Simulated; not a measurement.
# BeP2: the cost of one run

Program: an electronic-structure code. Level of theory: DFT PBE, scalar-relativistic, plane waves, PAW. These are calculated values, not measurements.

## 1. The starting structure

Symmetry: I4_1/amd, No. 141, tetragonal system. The conventional cell has a = 3.658 Å, b = 3.658 Å, c = 12.719 Å, α = 90.00°, β = 90.00°, γ = 90.00°. Around Be (site symmetry -4m2) lie 12 P at 2.80 Å. P (site symmetry 2mm) is surrounded by 3 P at 2.11 to 2.12 Å and 6 Be at 2.80 Å.

Structure file:

```
CELL_PARAMETERS angstrom
-1.82905 1.82905 6.35955
1.82905 -1.82905 6.35955
1.82905 1.82905 -6.35955
ATOMIC_POSITIONS crystal
Be 0.00000 0.00000 0.00000
Be 0.75000 0.25000 0.50000
P 0.41650 0.41650 0.00000
P 0.16650 0.66650 0.50000
P 0.33350 0.83350 0.50000
P 0.58350 0.58350 0.00000
```

This is candidate A: ThSi2 type (I4_1/amd, No. 141).

(A quick probe on a coarse mesh, which set the mesh and smearing, is not shown.)

## 3. A loose first relaxation (candidate A)

Input file input.yaml:

```yaml
crystal:
  lattice:
    - [-1.8290460408, 1.8290460408, 6.3595478674]
    - [1.8290460408, -1.8290460408, 6.3595478674]
    - [1.8290460408, 1.8290460408, -6.3595478674]
  atoms:
    - { symbol: Be, position: [0.0, 0.0, 0.0] }
    - { symbol: Be, position: [0.75, 0.25, 0.5] }
    - { symbol: P, position: [0.4165, 0.4165, 0.0] }
    - { symbol: P, position: [0.1665, 0.6665, 0.5] }
    - { symbol: P, position: [0.3335, 0.8335, 0.5] }
    - { symbol: P, position: [0.5835, 0.5835, 0.0] }
basis:
  ecutwfc: 420
kpoints:
  mp_grid: { grid: [6, 6, 6] }
hamiltonian:
  xc: pbe
scf:
  occupations: { method: gaussian, width: 0.1 }
  lower_state_search: "off"
output:
  forces: true
  stress: true
  eigenvalues: true
relax:
  adjacent_minimum: "off"
  f_tol: 0.04
  max_steps: 70
  cell: { stress_tol: 0.4 }
```

Launch:

```sh
$ dft run input.yaml --threads 1 --pin off --max-ram 2560MiB --backend cpu --events-out ev --progress --plain --runs-dir out
```

**Question.** How long does this run take on 1 thread of Arm Neoverse V2, shared host, and how much memory does it need?

About 65 s, with a peak of 0.36 GiB.
